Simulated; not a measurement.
# GdPd3 (Pm-3m): melt, quench and glass, part 2 of 4

What does a liquid and a glass of the formula of GdPd3 (Pm-3m) look like? Random packing, a short run at 2400 K, a quench and a relaxation.

DFT PBE, scalar-relativistic, plane waves, PAW. Earlier steps stand in the parts before.

### 7 Positions and forces

Positions (Å) and forces (eV/Å):

```xyz
16
Lattice="7.035 0.000 0.000 0.000 7.035 0.000 0.000 0.000 7.035" Properties=species:S:1:pos:R:3:forces:R:3 pbc="T T T" time_fs=120.0 T=1767 dE=1.7473
Gd    3.249    6.190    5.024   -1.367   -0.538    1.416
Gd    5.824    6.409    0.620   -0.742    1.129    1.579
Gd    1.029    4.145    3.517   -0.141   -0.196   -0.547
Gd    4.998    1.579    3.796   -0.042    1.081   -0.011
Pd    0.746    4.384    0.508   -0.522   -0.902    0.551
Pd    3.256    5.157    1.907    0.300   -0.602    0.415
Pd    5.376    4.209    6.200    0.038   -0.279   -0.781
Pd    0.114   -0.689    5.349    1.429    0.244    0.019
Pd    3.129    2.362    1.839   -1.228    0.173    0.881
Pd    3.945    1.498    6.674    1.012   -0.755   -1.386
Pd    2.095    1.505    4.273    0.564    0.185    0.864
Pd    5.573    3.534    1.789   -0.155   -0.123    0.340
Pd    1.737    6.763    0.628    0.483    1.542   -0.111
Pd    0.261    1.451    2.498    0.351   -0.066   -0.848
Pd    2.763    3.773    6.212   -0.129    0.018   -0.670
Pd    5.352    5.744    3.701    0.150   -0.913   -1.711
16
Lattice="7.035 0.000 0.000 0.000 7.035 0.000 0.000 0.000 7.035" Properties=species:S:1:pos:R:3:forces:R:3 pbc="T T T" time_fs=240.0 T=2750 dE=3.5948
Gd    3.070    5.963    5.083    1.538    1.297   -0.365
Gd    5.746    6.721    0.473    0.640   -0.077    0.817
Gd    0.801    4.010    3.553    0.525   -0.432   -0.510
Gd    4.824    1.751    3.822    1.726    0.346   -2.005
Pd    0.736    4.544    0.862    0.292   -0.858   -0.827
Pd    3.946    5.268    1.596   -1.820   -0.287   -0.193
Pd    5.803    4.278    6.123   -0.562   -0.445   -0.301
Pd    0.592   -0.488    5.198   -1.288    0.226   -0.096
Pd    2.731    2.518    1.723    0.371    0.069   -0.239
Pd    4.216    1.431    6.231   -0.679    0.917    2.173
Pd    2.309    1.663    4.341   -1.132   -0.797   -0.078
Pd    5.477    3.071    1.649    0.460    0.270   -0.427
Pd    1.533    7.010    0.781    3.232   -1.487   -3.093
Pd    0.529    1.208    2.416   -2.302    1.848    3.197
Pd    2.772    3.774    5.884   -0.202   -1.417    1.928
Pd    5.692    5.391    3.585   -0.800    0.826    0.020
16
Lattice="7.035 0.000 0.000 0.000 7.035 0.000 0.000 0.000 7.035" Properties=species:S:1:pos:R:3:forces:R:3 pbc="T T T" time_fs=360.0 T=2364 dE=3.8839
Gd    3.165    6.109    4.628   -0.298   -0.630    2.141
Gd    5.859    6.724    0.876    0.402    0.647   -0.961
Gd    1.098    3.940    3.431   -0.810    0.072   -0.741
Gd    5.145    2.150    4.105    1.219   -0.080    0.186
Pd    0.561    4.393    0.579    3.587   -0.176    1.610
Pd    3.693    5.454    1.542   -0.320   -2.521   -0.674
Pd    5.931    4.479    6.014   -2.406    0.098   -2.617
Pd    0.511   -0.069    4.986   -0.840   -1.294    0.753
Pd    3.191    2.585    1.902   -1.546   -0.244   -0.602
Pd    4.132    1.592    6.496   -0.067   -0.238    0.708
Pd    2.635    1.470    4.165   -1.235    1.357    0.543
Pd    5.589    3.386    1.867    0.435    0.393   -0.634
Pd    1.891    6.795    0.728   -0.944    1.420   -1.468
Pd    0.462    0.889    2.569    0.228    1.333    0.437
Pd    2.680    3.766    5.970   -0.273    0.165    0.134
Pd    5.261    5.655    3.466    2.867   -0.303    1.185
16
Lattice="7.035 0.000 0.000 0.000 7.035 0.000 0.000 0.000 7.035" Properties=species:S:1:pos:R:3:forces:R:3 pbc="T T T" time_fs=480.0 T=2077 dE=2.9098
Gd    3.021    5.834    4.545    0.712    1.497   -0.467
Gd    5.439    6.732    0.747    0.727    0.124    0.465
Gd    0.998    3.505    3.376   -0.367    1.342    0.037
Gd    5.114    2.532    4.394   -0.057   -0.821   -1.380
Pd    0.801    4.528    0.897   -0.423    0.327   -0.728
Pd    3.347    5.329    1.753    0.077   -1.337    0.136
Pd    5.630    4.727    5.920    0.734    0.195   -0.021
Pd    0.516    0.030    5.631   -1.395   -0.899   -1.037
Pd    2.904    2.473    1.816   -0.465   -0.296    0.449
Pd    4.250    1.868    6.695    0.132   -0.784    0.618
Pd    2.491    1.484    4.500    0.193    0.556    0.002
Pd    5.345    3.448    1.820    0.618    0.445   -0.355
Pd    1.894    7.108    0.628    1.300    0.431    0.087
Pd    0.410    1.228    2.332   -0.732    0.035    0.963
Pd    2.895    3.952    6.112   -0.735   -0.187    0.832
Pd    5.967    6.296    3.591   -0.320   -0.626    0.399
16
Lattice="7.035 0.000 0.000 0.000 7.035 0.000 0.000 0.000 7.035" Properties=species:S:1:pos:R:3:forces:R:3 pbc="T T T" time_fs=600.0 T=2098 dE=3.2112
Gd    3.070    5.683    4.437    1.054    1.945   -0.380
Gd    5.556    6.829    0.649    0.903    0.024    0.620
Gd    0.717    3.849    3.541    0.537   -0.577   -0.224
Gd    5.006    2.353    4.383    0.215   -1.628   -1.180
Pd    0.624    4.548    0.754    0.437    0.329   -0.522
Pd    3.709    5.135    1.449   -2.071    1.257   -0.468
Pd    5.350    4.598    6.027    1.386    0.364    0.128
Pd    0.493   -0.661    5.478    0.331    0.230   -0.376
Pd    2.630    2.744    1.989    0.200   -0.827    0.055
Pd    4.376    1.969    6.876    0.258   -0.862    1.602
Pd    2.455    1.444    4.473   -0.572   -0.154    0.428
Pd    5.489    3.557    2.102    0.372   -2.048   -1.701
Pd    1.953    7.323    0.493    0.738   -0.764   -0.137
Pd    0.468    0.944    2.563   -0.462    0.168    0.866
Pd    2.965    3.700    5.887   -2.877    0.861    0.853
Pd    5.867    5.678    3.479   -0.448    1.682    0.437
16
Lattice="7.035 0.000 0.000 0.000 7.035 0.000 0.000 0.000 7.035" Properties=species:S:1:pos:R:3:forces:R:3 pbc="T T T" time_fs=720.0 T=2586 dE=5.1597
Gd    3.140    5.936    4.363    0.663   -0.672    0.400
Gd    5.768    6.936    0.921   -0.773    0.512   -0.359
Gd    1.020    3.679    3.568    0.074    2.476    0.965
Gd    5.289    2.279    4.235   -0.724   -0.540    1.437
Pd    0.374    4.797    0.360    3.383   -0.929    2.090
Pd    3.355    4.928    1.148    0.526   -0.012    2.759
Pd    5.314    4.562    6.339   -2.509   -0.819   -1.610
Pd    0.183   -0.531    5.579    0.608    0.737   -1.763
Pd    2.618    2.290    2.359    3.509    1.582   -2.734
Pd    3.895    1.959    7.197    2.091   -0.578   -0.852
Pd    2.838    1.380    4.584   -1.122    0.044    3.097
Pd    5.884    3.321    2.006   -1.500    0.268   -2.093
Pd    2.309    7.060    0.440   -1.274   -0.020   -0.152
Pd    0.504    1.282    2.564   -2.045   -3.312    0.748
Pd    2.555    3.720    6.186   -1.180    0.767   -2.813
Pd    5.710    5.601    3.383    0.272    0.498    0.880
```

### 8 The quench, with velocities drawn anew

Input file input.yaml:

```yaml
crystal:
  lattice:
    - [7.0346242035, 0.0, 0.0]
    - [0.0, 7.0346242035, 0.0]
    - [0.0, 0.0, 7.0346242035]
  atoms:
    - { symbol: Gd, position: [0.4463754886, 0.8437991593, 0.620228579], spin: 7.62 }
    - { symbol: Gd, position: [0.8199691234, 0.9859896953, 0.1309812047], spin: 7.62 }
    - { symbol: Gd, position: [0.144972363, 0.5229399076, 0.507172059], spin: 7.62 }
    - { symbol: Gd, position: [0.7518204106, 0.3239922088, 0.6020635508], spin: 7.62 }
    - { symbol: Pd, position: [0.0532103293, 0.6818832384, 0.0511664303] }
    - { symbol: Pd, position: [0.4769642636, 0.7005452862, 0.1631777931] }
    - { symbol: Pd, position: [0.7554591326, 0.6485138014, 0.901116887] }
    - { symbol: Pd, position: [0.0260603407, 0.9245153258, 0.7930268686] }
    - { symbol: Pd, position: [0.372192043, 0.3255366213, 0.3352858111] }
    - { symbol: Pd, position: [0.5537273307, 0.2784829897, 0.0231270839] }
    - { symbol: Pd, position: [0.4034232794, 0.1961838223, 0.651678781] }
    - { symbol: Pd, position: [0.8363827358, 0.4720590855, 0.2852275221] }
    - { symbol: Pd, position: [0.3282335679, 0.0035601596, 0.0625328218] }
    - { symbol: Pd, position: [0.0716520249, 0.1823098089, 0.3645485114] }
    - { symbol: Pd, position: [0.3631811998, 0.5288749368, 0.8793728437] }
    - { symbol: Pd, position: [0.8117213398, 0.7962160253, 0.4808959299] }
basis:
  ecutwfc: 420
kpoints:
  mp_grid: { grid: [1, 1, 1] }
hamiltonian:
  xc: pbe
scf:
  occupations: { method: gaussian, width: 0.1 }
  lower_state_search: "off"
  convergence: { dr2_threshold: 1.0e-06 }
output:
  forces: true
  stress: true
  eigenvalues: true
  populations: true
magnetization:
  spin_polarized: true
md:
  timestep: 3.0
  n_steps: 240
  ensemble: nvt_langevin
  friction: 0.04
  temperature: 2400
  initial_velocities: maxwell_boltzmann
  seed: 564531
  temperature_schedule: [{ n_steps: 240, end_temperature: 300 }]
```

The run is started by

```bash
$ dft run input.yaml --threads 8 --pin off --max-ram 14336MiB --backend cpu --events-out ev --progress --plain --runs-dir out
```

What it wrote, shortened:

```text
Warning: md: disabling space-group detection — thermal motion breaks the input geometry's symmetry, so no spatial operation reduces the k-mesh or symmetrises the density; time reversal is kept, so that k and −k are solved as one point where they differ and the mesh holds both, and exact [...]
Warning: scf.convergence.dr2_threshold = 1e-6 eV is looser than this run's default, which is 1e-7 eV or tighter. The error in the forces grows as the threshold's square root, so leave the key out unless less accurate forces are enough
Warning: output.stress: scf.convergence.dr2_threshold = 1e-6 eV is looser than the 1.6e-9 eV advised for a printed stress (1e-10 eV for each atom of the cell: 16). What an SCF threshold leaves in a stress goes as its square root, and in the free energy as the threshold itself, and one [...]
Warning: RAYON_NUM_THREADS=8 ignored (pool sized by the plan → 8); use --threads N
[...]
md step     0: t =     0.00 fs  T =  2250.0 K (target 2400.0 K)  F+E_penalty+E_count = -121003.28148254 eV  E_kin = 4.653360 eV  P_inst = 5.4755 GPa  (27 SCF iters)
[...]
md step     7: t =    21.00 fs  T =  1989.0 K (target 2343.1 K)  F+E_penalty+E_count = -121003.38958745 eV  E_kin = 4.113553 eV  P_inst = 5.7260 GPa  (10 SCF iters)
[...]
md step    14: t =    42.00 fs  T =  1765.4 K (target 2281.9 K)  F+E_penalty+E_count = -121004.22835387 eV  E_kin = 3.651189 eV  P_inst = 4.1016 GPa  (11 SCF iters)
[...]
md step    21: t =    63.00 fs  T =  1391.8 K (target 2220.6 K)  F+E_penalty+E_count = -121005.26632459 eV  E_kin = 2.878443 eV  P_inst = 1.5021 GPa  (10 SCF iters)
[...]
md step    26: t =    78.00 fs  T =  1511.2 K (target 2176.9 K)  F+E_penalty+E_count = -121005.45451336 eV  E_kin = 3.125467 eV  P_inst = 0.8213 GPa  (11 SCF iters)
md step    27: t =    81.00 fs  T =  1371.2 K (target 2168.1 K)  F+E_penalty+E_count = -121005.39598142 eV  E_kin = 2.835918 eV  P_inst = 0.7919 GPa  (10 SCF iters)
```

### 9 The log goes on: quench, thermostat set-point from 2400 to 300 K

Output, continued, shortened:

```text
md step    28: t =    84.00 fs  T =  1433.4 K (target 2159.4 K)  F+E_penalty+E_count = -121005.35700198 eV  E_kin = 2.964405 eV  P_inst = 0.8634 GPa  (11 SCF iters)
[...]
md step    58: t =   174.00 fs  T =  1643.8 K (target 1896.9 K)  F+E_penalty+E_count = -121005.19910393 eV  E_kin = 3.399613 eV  P_inst = 0.9030 GPa  (10 SCF iters)
[...]
md step   148: t =   444.00 fs  T =  1441.4 K (target 1109.4 K)  F+E_penalty+E_count = -121006.92784721 eV  E_kin = 2.981012 eV  P_inst = -0.7394 GPa  (10 SCF iters)
md step   149: t =   447.00 fs  T =  1383.6 K (target 1100.6 K)  F+E_penalty+E_count = -121006.98905093 eV  E_kin = 2.861410 eV  P_inst = -0.8864 GPa  (10 SCF iters)
md step   150: t =   450.00 fs  T =  1305.9 K (target 1091.9 K)  F+E_penalty+E_count = -121007.03477032 eV  E_kin = 2.700831 eV  P_inst = -1.0263 GPa  (10 SCF iters)
```

### 10 The log goes on: quench, thermostat set-point from 2400 to 300 K

The log, continued, shortened:

```text
md step   151: t =   453.00 fs  T =  1238.0 K (target 1083.1 K)  F+E_penalty+E_count = -121007.05392102 eV  E_kin = 2.560299 eV  P_inst = -1.1152 GPa  (10 SCF iters)
[...]
md step   173: t =   519.00 fs  T =  1244.9 K (target 890.6 K)  F+E_penalty+E_count = -121007.31690114 eV  E_kin = 2.574656 eV  P_inst = -1.3734 GPa  (9 SCF iters)
[...]
  atom   5  Pd     0.43606649     1.07766579    -0.65466846
  atom   6  Pd     0.25347537     0.34765034    -0.39426856
  atom   7  Pd    -0.29208972     0.08261475    -0.00545767
  atom   8  Pd    -0.07229597     0.35909683     0.19146274
[...]
--- Stress (GPa, compression-positive) ---
       -3.949392       0.045153      -0.012476
        0.045153      -5.597297      -0.983050
       -0.012476      -0.983050      -4.185199
  P = ⅓ Tr σ = -4.5773 GPa (-45.773 kbar)
--- Band table (eV) ---
```

### 11 The output, continued: quench, thermostat set-point from 2400 to 300 K

The log, continued, shortened:

```text
[...]
--- MD trajectory: 240 steps, t = 0.0 → 720.0 fs ---
  final state: T = 293.0 K   F+E_penalty+E_count = -121009.11475135 eV   E_kin = 0.605869 eV
--- Löwdin populations: 16 sites ---
  site symbol       q [e]    m [muB]
     0     Gd     18.7096     7.1275
     1     Gd     18.5644     7.1420
     2     Gd     18.9739     7.1795
     3     Gd     18.3373     7.1012
     4     Pd     17.3838     0.0212
     5     Pd     17.3569     0.0067
     6     Pd     17.3837     0.0232
     7     Pd     17.4209     0.0312
     8     Pd     17.3525     0.0162
     9     Pd     17.3815     0.0254
    10     Pd     17.4106     0.0155
    11     Pd     17.3006     0.0132
    12     Pd     17.3913    -0.0180
    13     Pd     17.3755     0.0132
    14     Pd     17.3459     0.0080
    15     Pd     17.3870     0.0087
  spilling = 0.017099 (of n_electrons = 288.000000)
```

Run time: 10 min. Hardware: 8 threads of Arm Neoverse V1, shared host; peak memory 0.84 GiB.

### 12 The trajectory

One step in 18; energies are changes from step 0; msd is the mean square displacement from the start, the centre of mass held:

| time (fs) | T (K) | potential energy change (meV/atom) | pressure (GPa) | msd Pd (Å²) | msd Gd (Å²) |
| --- | --- | --- | --- | --- | --- |
| 0.0 | 2250 | 0.0 | 5.5 | 0.000 | 0.000 |
| 54.0 | 2116 | -98.6 | 3.0 | 0.063 | 0.038 |
| 108.0 | 2460 | -146.3 | 0.2 | 0.151 | 0.049 |
| 162.0 | 1661 | -133.0 | 0.4 | 0.234 | 0.071 |
| 216.0 | 1683 | -153.0 | 0.5 | 0.311 | 0.067 |
| 270.0 | 1279 | -145.4 | 1.2 | 0.338 | 0.089 |
| 324.0 | 1826 | -141.1 | 2.1 | 0.358 | 0.055 |
| 378.0 | 1745 | -157.1 | 1.8 | 0.447 | 0.046 |
| 432.0 | 1457 | -207.6 | -0.1 | 0.378 | 0.047 |
| 486.0 | 564 | -234.5 | -1.3 | 0.365 | 0.084 |
| 540.0 | 988 | -275.8 | -2.0 | 0.404 | 0.069 |
| 594.0 | 799 | -291.6 | -2.7 | 0.428 | 0.090 |
| 648.0 | 843 | -337.8 | -2.9 | 0.463 | 0.142 |
| 702.0 | 365 | -360.2 | -4.1 | 0.469 | 0.190 |
| 720.0 | 293 | -364.6 | -4.4 | 0.464 | 0.194 |

time (fs), T (K) and a bar:
```
      0.0       2250 #######################
     30.0       2481 #########################
     63.0       1392 #############
     93.0       2077 #####################
    126.0       2882 ##############################
    156.0       1286 ############
    189.0       2007 ####################
    219.0       1391 #############
    249.0       1463 ##############
    282.0       1749 #################
    312.0       1837 ##################
    345.0       1980 ####################
    375.0       1499 ##############
    408.0       1810 ##################
    438.0       1539 ##############
    471.0        955 ########
    501.0        807 ######
    531.0       1007 ########
    564.0        928 #######
    594.0        799 ######
    627.0        662 ####
    657.0        633 ####
    690.0        441 ##
    720.0        293
```

Pair distribution over the second half of the run:

| r (Å) | g Pd–Pd | g Gd–Pd | g Gd–Gd |
| --- | --- | --- | --- |
| 0.68 | 0.00 | 0.00 | 0.00 |
| 0.84 | 0.00 | 0.00 | 0.00 |
| 1.00 | 0.00 | 0.00 | 0.00 |
| 1.16 | 0.00 | 0.00 | 0.00 |
| 1.32 | 0.00 | 0.00 | 0.00 |
| 1.48 | 0.00 | 0.00 | 0.00 |
| 1.64 | 0.00 | 0.00 | 0.00 |
| 1.80 | 0.00 | 0.00 | 0.00 |
| 1.96 | 0.00 | 0.00 | 0.00 |
| 2.12 | 0.00 | 0.00 | 0.00 |
| 2.28 | 0.01 | 0.03 | 0.00 |
| 2.44 | 0.29 | 0.35 | 0.00 |
| 2.60 | 1.86 | 1.24 | 0.00 |
| 2.76 | 3.87 | 3.12 | 0.00 |
| 2.92 | 3.03 | 2.94 | 0.00 |
| 3.08 | 2.37 | 2.32 | 0.02 |
| 3.24 | 0.92 | 1.40 | 1.02 |
| 3.40 | 0.42 | 1.00 | 3.64 |

First peaks of g(r) that rise above 1 (not always the tallest), and, where a minimum follows, the mean number of second-named atoms round a first-named one up to the next minimum:

| pair | peak (Å) | height | minimum (Å) | neighbours |
| --- | --- | --- | --- | --- |
| Pd–Pd | 2.76 | 3.9 | - | - |
| Gd–Pd | 2.84 | 3.2 | - | - |

### 13 Frames from the trajectory

Extended XYZ, with forces in eV/Å:

```xyz
16
Lattice="7.035 0.000 0.000 0.000 7.035 0.000 0.000 0.000 7.035" Properties=species:S:1:pos:R:3:forces:R:3 pbc="T T T" time_fs=120.0 T=2245 dE=-2.3412
Gd    3.277    6.087    4.458   -0.013   -0.820    0.415
Gd    5.809    7.097    0.864    1.237   -2.313    0.680
Gd    0.831    3.669    3.684    1.069    0.506   -0.293
Gd    5.022    2.325    4.354   -0.440   -0.006   -0.445
Pd    0.701    4.938    0.418   -0.365    0.167   -0.004
Pd    3.148    5.128    1.395    0.634    0.588    0.782
Pd    5.142    4.472    6.500    0.840    0.603   -1.182
Pd    0.272    6.734    5.411    0.333   -0.270   -0.419
Pd    2.671    2.543    2.008   -0.596   -0.395    1.213
Pd    4.443    1.776    0.260   -0.783    1.982   -1.861
Pd    2.425    1.570    4.824   -0.606   -0.919   -0.462
Pd    5.960    3.389    1.744   -0.327    0.132    0.540
Pd    2.240    0.400    0.378   -0.895   -1.056    0.145
Pd    0.648    0.597    2.743    0.717    0.671    0.512
Pd    2.725    3.570    6.293   -0.595    1.056    0.179
Pd    5.803    5.627    3.394   -0.212    0.074    0.200
16
Lattice="7.035 0.000 0.000 0.000 7.035 0.000 0.000 0.000 7.035" Properties=species:S:1:pos:R:3:forces:R:3 pbc="T T T" time_fs=240.0 T=1198 dE=-2.3273
Gd    3.265    6.003    4.386   -0.074   -0.363    0.420
Gd    5.905    6.828    0.685   -1.737    1.413    0.490
Gd    0.985    3.581    3.437   -0.085    0.527   -0.731
Gd    4.989    2.287    4.400    1.221    0.052   -1.030
Pd    0.749    5.326    0.449   -0.428   -2.815    0.773
Pd    3.211    5.020    1.610    0.360    1.666    0.108
Pd    5.070    4.642    6.282    0.051   -0.014   -0.736
Pd    0.495    6.582    5.136   -0.580   -0.365   -0.191
Pd    3.215    2.602    2.273    0.159   -1.520    0.528
Pd    4.470    2.014   -0.058   -0.576   -0.480   -0.101
Pd    2.489    1.743    4.806   -0.964   -1.406    0.051
Pd    6.052    3.258    1.595   -0.173    0.576    0.312
Pd    1.841    0.429    0.188    2.401    1.944    0.145
Pd    0.977    0.241    2.667    0.497    0.546   -0.008
Pd    2.425    3.616    6.462    0.120    0.521   -0.316
Pd    5.832    5.570    3.276   -0.191   -0.282    0.285
16
Lattice="7.035 0.000 0.000 0.000 7.035 0.000 0.000 0.000 7.035" Properties=species:S:1:pos:R:3:forces:R:3 pbc="T T T" time_fs=360.0 T=1749 dE=-2.6703
Gd    3.299    5.916    4.328   -1.365    0.507    1.131
Gd    5.554    7.038    0.749    0.149   -0.035    0.039
Gd    0.852    3.693    3.503    1.208    0.163   -0.958
Gd    5.078    2.308    4.504   -0.139   -0.098   -1.051
Pd    0.521    5.262    0.707   -0.643   -0.551   -0.573
Pd    2.966    5.064    1.531    0.540   -0.140    0.720
Pd    4.767    4.565    6.537    0.735    0.654   -0.581
Pd    0.253    6.030    4.978    0.158    0.109    1.190
Pd    3.286    2.356    2.391   -0.392   -0.264    0.564
Pd    4.233    2.002   -0.155   -0.397    0.984    0.663
Pd    2.202    1.618    5.102   -0.175   -1.807   -2.360
Pd    5.757    3.500    1.885   -0.517   -1.362   -1.058
Pd    2.277    0.428    0.353   -0.373   -1.646    0.882
Pd    0.765    0.096    2.566    0.677    0.789    0.557
Pd    2.062    3.780    6.134    0.069    1.977    0.276
Pd    5.453    5.662    3.118    0.464    0.721    0.560
16
Lattice="7.035 0.000 0.000 0.000 7.035 0.000 0.000 0.000 7.035" Properties=species:S:1:pos:R:3:forces:R:3 pbc="T T T" time_fs=480.0 T=765 dE=-3.8047
Gd    3.193    5.906    4.553   -0.243    0.451    0.005
Gd    5.759    7.307    1.146   -0.697   -0.060   -0.752
Gd    0.817    3.731    3.524    0.936    0.115   -1.071
Gd    5.009    2.310    4.427    0.359    0.033   -1.367
Pd    0.179    5.100    0.718    0.420   -0.307    0.291
Pd    3.050    4.872    1.620    0.256    0.525    0.862
Pd    4.869    4.796    6.347    0.693   -0.149    0.173
Pd    0.441    5.880    5.164   -0.538    0.832    0.353
Pd    2.954    2.224    2.453    0.302   -0.492   -0.959
Pd    4.037    2.151   -0.443   -0.561   -0.280    2.464
Pd    2.171    1.429    4.787   -0.891    0.437    1.107
Pd    5.602    3.037    1.750   -0.548    0.736   -0.364
Pd    2.385    0.186    0.284   -0.121   -1.109    0.769
Pd    0.877    0.169    2.757    0.358   -0.032   -0.470
Pd    2.183    3.999    6.292   -0.621   -0.117   -0.984
Pd    5.441    5.586    3.322    0.896   -0.583   -0.056
16
Lattice="7.035 0.000 0.000 0.000 7.035 0.000 0.000 0.000 7.035" Properties=species:S:1:pos:R:3:forces:R:3 pbc="T T T" time_fs=600.0 T=720 dE=-4.6551
Gd    3.138    6.195    4.590   -0.020    0.550    0.297
Gd    5.675    7.203    1.085   -0.356    0.013   -0.334
Gd    1.238    3.651    3.463   -0.859    1.660   -1.656
Gd    5.059    2.570    4.302    0.092    0.193    0.389
Pd    0.292    4.965    0.917   -0.453    0.346    0.293
Pd    3.251    4.979    1.787   -0.236   -0.747    0.569
Pd    4.962    4.898    6.440   -0.190   -0.397   -0.368
Pd    0.354    6.094    5.328    0.013    0.252   -0.129
Pd    3.137    2.023    2.331   -0.840   -1.048    0.044
Pd    4.039    2.040   -0.392   -0.888    0.092    0.310
Pd    1.781    1.788    4.982    0.371   -2.163    0.370
Pd    5.320    3.212    1.684    1.515    0.438   -0.354
Pd    2.347   -0.151    0.365    0.346    0.642   -0.176
Pd    0.982    0.401    2.635   -0.244   -0.456    0.669
Pd    1.978    3.965    6.315    1.039    0.855   -0.435
Pd    5.519    5.545    3.364    0.710   -0.229    0.511
16
Lattice="7.035 0.000 0.000 0.000 7.035 0.000 0.000 0.000 7.035" Properties=species:S:1:pos:R:3:forces:R:3 pbc="T T T" time_fs=720.0 T=293 dE=-5.8333
Gd    3.180    6.314    4.659   -0.076    0.473   -0.116
Gd    5.590    7.416    1.040   -0.070   -0.570   -0.118
Gd    1.144    3.777    3.170   -0.040    0.206    0.292
Gd    5.036    2.748    4.335   -0.245   -0.122    0.678
Pd    0.156    4.898    0.946    0.436    1.078   -0.655
Pd    3.190    4.862    1.876    0.253    0.348   -0.394
Pd    4.930    4.831    6.396   -0.292    0.083   -0.005
Pd    0.219    6.237    5.499   -0.072    0.359    0.191
Pd    2.990    1.906    2.401    0.093   -0.558    0.230
Pd    3.835    2.296   -0.294   -0.788   -0.241   -0.226
Pd    1.558    1.661    5.048    0.399   -0.251   -0.011
Pd    5.355    3.219    1.706    0.189   -0.161   -0.049
Pd    2.350   -0.018    0.511    0.112   -0.079   -0.126
Pd    0.846    0.319    2.780   -0.176   -0.366    0.153
Pd    1.912    4.223    5.985    0.312   -0.044    0.319
Pd    5.647    5.547    3.499   -0.035   -0.154   -0.162
```

[end of part 2 of 4]
